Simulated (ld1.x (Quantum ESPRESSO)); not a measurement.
# Rhodium: generating and testing a PAW potential

Task: generate the file, and judge it by its errors in other configurations, its logarithmic derivatives, its ghosts and its cutoff.

Method: ld1.x (Quantum ESPRESSO) 7.5, PBE, scalar-relativistic.

### Step 1. Starting point

The settings as typed:

| Quantity | Value |
| --- | --- |
| element | rhodium (Rh, Z = 45) |
| type | PAW |
| frozen core | [Ar] 3d10 4s2 |
| valence charge | 15 |
| reference configuration | 4p6 4d8 5s1 5p0 |
| partial waves | 5s (bound): rcut 2.55, rcutus 3.25 bohr; 5s channel at 0.95 Ry: rcut 2.55, rcutus 3.25 bohr; 4p (bound): rcut 1.45, rcutus 1.70 bohr; 5p (bound, empty): rcut 1.45, rcutus 1.70 bohr; 4d (bound): rcut 1.50, rcutus 2.00 bohr; 4d channel at -0.05 Ry: rcut 1.50, rcutus 2.00 bohr; 4f channel at -0.05 Ry: rcut 1.85, rcutus 2.30 bohr; 4f channel at 0.6 Ry: rcut 1.85, rcutus 2.30 bohr |
| local potential | all-electron potential smoothed inside 1.55 bohr (lloc = -2) |
| core correction | Bessel-smoothed model core inside 0.90 bohr |
| augmentation charge | BESSEL, radius 1.60 bohr |

The outer shells as boxes (Hund's rule for the drawing; the calculation is spin-unpolarised):

```
[Ar] core
3d [↑↓][↑↓][↑↓][↑↓][↑↓]
4s [↑↓]
4p [↑↓][↑↓][↑↓]
4d [↑↓][↑↓][↑↓][↑ ][↑ ]
5s [↑ ]
5p [  ][  ][  ]
```

The nodes and maxima of the atom's own shells, from an earlier all-electron run, set the scale for the radii.

All-electron outer shells of the reference configuration (PBE, scalar-relativistic, ld1.x):

```csv
shell,level (eV),outermost node (bohr),outermost maximum (bohr)
3d,-300.61,–,0.29
4s,-82.49,0.47,0.88
4p,-50.42,0.47,0.94
4d,-5.94,0.46,1.14
5s,-4.30,1.19,2.63
5p,-0.85,1.35,3.93
```

### Step 2. Generating the potential

The input, Rh.in:

```
 &input
   title='Rh', zed=45., rel=1, dft='PBE', iswitch=3,
   config='[Kr] 4d8 4f-2 5s1 5p0',
   nld=4, rlderiv=3.55, eminld=-6.0, emaxld=5.0, deld=0.02
 /
 &inputp
   pseudotype=3, lpaw=.true., tm=.true., lloc=-2, rcloc=1.55,
   nlcc=.true., new_core_ps=.true., rcore=0.90,
   which_augfun='BESSEL', rmatch_augfun=1.60,
   file_pseudopw='Rh.UPF', file_wfcaegen='ae.wfc', file_wfcncgen='nc.wfc', file_beta='beta', file_chi='chi', file_wfcusgen='us.wfc'
 /
8
5S  1  0   1.00   0.00  2.55  3.25  0.0
5S  1  0   0.00   0.95  2.55  3.25  0.0
4P  2  1   6.00   0.00  1.45  1.70  0.0
5P  3  1   0.00   0.00  1.45  1.70  0.0
4D  3  2   8.00   0.00  1.50  2.00  0.0
4D  3  2   0.00  -0.05  1.50  2.00  0.0
4F  4  3  -2.00  -0.05  1.85  2.30  0.0
4F  4  3  -2.00   0.60  1.85  2.30  0.0
 &test
   configts(1)='4p6 4d8 5s1 5p0'
 /
```

Started as:

```sh
$ ld1.x < Rh.in > Rh.out
```

Output in Rh.out (without the banner and most projector matrices):

```text
     Program LD1 v.7.5
     --------------------------- All-electron run ----------------------------

     Rh
     scalar relativistic calculation

     atomic number is 45.00
     dft =PBE   lsd =0 sic =0 latt =0  beta=0.20 tr2=1.0E-14
     Exchange-correlation= PBE
                           (   1   4   3   4   0   0   0)
     mesh =1233 r(mesh) =  98.82371 a.u. xmin = -7.00 dx = 0.01250
     1 Ry =  13.60569312 eV, c = 137.03599908

     n l     nl                  e(Ry)          e(Ha)          e(eV)
     1 0     1S 1( 2.00)     -1693.3289      -846.6645    -23038.9134
     2 0     2S 1( 2.00)      -245.4905      -122.7453     -3340.0684
     2 1     2P 1( 6.00)      -220.0045      -110.0023     -2993.3141
     3 0     3S 1( 2.00)       -43.8678       -21.9339      -596.8524
     3 1     3P 1( 6.00)       -35.4892       -17.7446      -482.8551
     4 0     4S 1( 2.00)        -6.0632        -3.0316       -82.4943
     4 1     4P 1( 6.00)        -3.7058        -1.8529       -50.4205
     3 2     3D 1(10.00)       -22.0941       -11.0470      -300.6054
     4 2     4D 1( 8.00)        -0.4366        -0.2183        -5.9401
     5 0     5S 1( 1.00)        -0.3160        -0.1580        -4.3000
     5 1     5P 1( 0.00)        -0.0625        -0.0313        -0.8508

     final scf error:  2.7E-15 reached in  34 iterations

     Etot =   -9568.237170 Ry,   -4784.118585 Ha, -130182.498656 eV

     Ekin =    9909.476171 Ry,    4954.738085 Ha,  134825.291786 eV
     Encl =  -23095.705631 Ry,  -11547.852816 Ha, -314233.083280 eV
     Eh   =    3894.991096 Ry,    1947.495548 Ha,   52994.053563 eV
     Exc  =    -276.998804 Ry,    -138.499402 Ha,   -3768.760725 eV

     normalization and overlap integrals

     s(1S/1S) =  1.000000  <r> =   0.0326  <r2> =    0.0014  r(max) =   0.0211
     s(2S/2S) =  1.000000  <r> =   0.1419  <r2> =    0.0237  r(max) =   0.1201
     s(2P/2P) =  1.000000  <r> =   0.1237  <r2> =    0.0187  r(max) =   0.0959
     s(3S/3S) =  1.000000  <r> =   0.3906  <r2> =    0.1746  r(max) =   0.3520
     s(3P/3P) =  1.000000  <r> =   0.3905  <r2> =    0.1772  r(max) =   0.3433
     s(4S/4S) =  1.000000  <r> =   0.9803  <r2> =    1.0896  r(max) =   0.8766
     s(4P/4P) =  1.000000  <r> =   1.0819  <r2> =    1.3435  r(max) =   0.9449
     s(3D/3D) =  1.000000  <r> =   0.3704  <r2> =    0.1640  r(max) =   0.2918
     s(4D/4D) =  1.000000  <r> =   1.5921  <r2> =    3.1759  r(max) =   1.1398
     s(5S/5S) =  1.000000  <r> =   3.3065  <r2> =   12.7169  r(max) =   2.6336
     s(5P/5P) =  1.000000  <r> =   5.3143  <r2> =   34.1679  r(max) =   3.9288

     ------------------------ End of All-electron run ------------------------

     --------------------- Generating PAW atomic setup --------------------

      Generating local potential from pseudized AE potential:
      Matching radius rcloc =   1.5500
      Enforcing V''(0)=0 (lloc=-2)

      Local pseudo, rcloc= 1.558 Estimated cut-off energy=    13.35 Ry

      Computing core charge for nlcc:

       r > 0.91 : true rho core
      Core charge pseudized with two Bessel functions
      Integrated core pseudo-charge :   5.72
      Wfc-us  5S rcutus= 3.217  Estimated cut-off energy=     4.54 Ry
      Wfc-us  5S rcutus= 3.217  Estimated cut-off energy=     8.49 Ry
      Wfc-us  4P rcutus= 1.679  Estimated cut-off energy=    30.11 Ry
      Wfc-us  5P rcutus= 1.679  Estimated cut-off energy=    55.07 Ry
      Wfc-us  4D rcutus= 2.000  Estimated cut-off energy=    29.12 Ry
      Wfc-us  4D rcutus= 2.000  Estimated cut-off energy=    31.75 Ry
      Wfc-us  4F rcutus= 2.324  Estimated cut-off energy=    25.74 Ry
      Wfc-us  4F rcutus= 2.324  Estimated cut-off energy=    26.27 Ry

     Required augmentation: BESSEL   radius:    1.600000
     Suggested rho cutoff for augmentation:  59.10 Ry

     Estimated PAW energy = -414.758581 Ryd

     The PAW screened D coefficients
     1.44199     1.45731     0.00000     0.00000     0.00000     0.00000
     0.00000     0.00000
     1.45731     1.52017     0.00000     0.00000     0.00000     0.00000
     0.00000     0.00000
     0.00000     0.00000    -2.09463    -0.20362     0.00000     0.00000
     0.00000     0.00000
     0.00000     0.00000    -0.20362    -0.15228     0.00000     0.00000
     0.00000     0.00000
     0.00000     0.00000     0.00000     0.00000    -0.79424    -0.45910
     0.00000     0.00000
     0.00000     0.00000     0.00000     0.00000    -0.45910    -0.26324
     0.00000     0.00000
     0.00000     0.00000     0.00000     0.00000     0.00000     0.00000
    -0.02154    -0.02417
     0.00000     0.00000     0.00000     0.00000     0.00000     0.00000
    -0.02417    -0.02501

     The PAW descreened D coefficients (US)
    -1.38147    -1.13913     0.00000     0.00000     0.00000     0.00000
     0.00000     0.00000
    -1.13913    -0.93094     0.00000     0.00000     0.00000     0.00000
     0.00000     0.00000
     0.00000     0.00000    -1.24932    -0.66223     0.00000     0.00000
     0.00000     0.00000
     0.00000     0.00000    -0.66223    -0.38588     0.00000     0.00000
     0.00000     0.00000
     0.00000     0.00000     0.00000     0.00000     1.29516     0.84116
     0.00000     0.00000
     0.00000     0.00000     0.00000     0.00000     0.84116     0.54514
     0.00000     0.00000
     0.00000     0.00000     0.00000     0.00000     0.00000     0.00000
     0.00410     0.02468
     0.00000     0.00000     0.00000     0.00000     0.00000     0.00000
     0.02468     0.05219

     ------------------- End of pseudopotential generation -------------------

     [... the all-electron block is printed once more ...]


     Computing logarithmic derivative in   3.53286
     Computing logarithmic derivative in   3.53286
     Computing the partial wave expansion
     R is outside the sphere for l=    0 j= 0.00
     R is outside the sphere for l=    0 j= 0.00
     R is outside the sphere for l=    1 j= 0.00
     R is outside the sphere for l=    1 j= 0.00
     R is outside the sphere for l=    2 j= 0.00
     R is outside the sphere for l=    2 j= 0.00
     R is outside the sphere for l=    3 j= 0.00
     R is outside the sphere for l=    3 j= 0.00

     ---------------------- Testing the pseudopotential ----------------------

     Rh
     scalar relativistic calculation

     atomic number is 45.00   valence charge is 15.00
     dft = SLA  PW   PBX  PBC   lsd =0 sic =0 latt =0  beta=0.20 tr2=1.0E-14
     mesh =1233 r(mesh) =  98.82371 xmin = -7.00 dx = 0.01250

     n l     nl             e AE (Ry)        e PS (Ry)    De AE-PS (Ry)
     2 1     4P   1( 6.00)       -3.70584       -3.70584        0.00000
     3 2     4D   1( 8.00)       -0.43659       -0.43659        0.00000
     1 0     5S   1( 1.00)       -0.31604       -0.31604        0.00000
     3 1     5P   1( 0.00)       -0.06254       -0.06254        0.00000

     eps = 2.6E-15  iter =  6

     Etot =   -9568.237170 Ry,   -4784.118585 Ha, -130182.498656 eV
     Etotps =  -414.758587 Ry,    -207.379293 Ha,   -5643.078049 eV

     Ekin =     242.867551 Ry,     121.433776 Ha,    3304.381372 eV
     Encl =    -522.430493 Ry,    -261.215247 Ha,   -7108.028968 eV
     Ehrt =     141.803157 Ry,      70.901578 Ha,    1929.330238 eV
     Ecxc =    -276.998802 Ry,    -138.499401 Ha,   -3768.760690 eV
     (Ecc =     -10.573037 Ry,      -5.286518 Ha,    -143.853490 eV)

     ---------------------- End of pseudopotential test ----------------------
```

Wall time 2.5 s (1 thread of Neoverse-V1, shared host). This counts the later configuration tests of the new file too.

All-electron and pseudo partial waves u(r) = r·R(r), from the program's wave files:

| r (bohr) | 5s AE | 5s PS | 4p AE | 4p PS |
| --- | --- | --- | --- | --- |
| 0.163 | -0.0027 | 0.0722 | -0.1170 | 0.0717 |
| 0.325 | 0.1578 | 0.1428 | -0.5497 | 0.2637 |
| 0.488 | -0.0540 | 0.2115 | 0.0718 | 0.5215 |
| 0.650 | -0.2330 | 0.2765 | 0.7039 | 0.7697 |
| 0.813 | -0.2632 | 0.3375 | 1.0315 | 0.9466 |
| 0.975 | -0.1816 | 0.3930 | 1.0944 | 1.0137 |
| 1.138 | -0.0469 | 0.4431 | 1.0071 | 0.9719 |
| 1.300 | 0.0977 | 0.4868 | 0.8586 | 0.8523 |
| 1.463 | 0.2313 | 0.5242 | 0.6985 | 0.6992 |
| 1.625 | 0.3432 | 0.5549 | 0.5529 | 0.5529 |
| 1.788 | 0.4327 | 0.5793 | 0.4286 | 0.4286 |
| 1.950 | 0.4998 | 0.5973 | 0.3286 | 0.3286 |
| 2.113 | 0.5479 | 0.6095 | 0.2492 | 0.2492 |
| 2.275 | 0.5795 | 0.6160 | 0.1880 | 0.1880 |
| 2.438 | 0.5978 | 0.6175 | 0.1409 | 0.1409 |
| 2.600 | 0.6050 | 0.6144 | 0.1053 | 0.1053 |
| 2.763 | 0.6035 | 0.6071 | 0.0784 | 0.0784 |
| 2.925 | 0.5951 | 0.5960 | 0.0583 | 0.0583 |
| 3.088 | 0.5813 | 0.5814 | 0.0432 | 0.0432 |
| 3.250 | 0.5636 | 0.5636 | 0.0320 | 0.0320 |
| 3.413 | 0.5429 | 0.5429 | 0.0237 | 0.0237 |
| 3.575 | 0.5203 | 0.5203 | 0.0175 | 0.0175 |
| 3.738 | 0.4962 | 0.4962 | 0.0129 | 0.0129 |
| 3.900 | 0.4715 | 0.4715 | 0.0095 | 0.0095 |
| 4.063 | 0.4463 | 0.4463 | 0.0070 | 0.0070 |
| 4.225 | 0.4215 | 0.4215 | 0.0052 | 0.0052 |

[end of part 1 of 2]
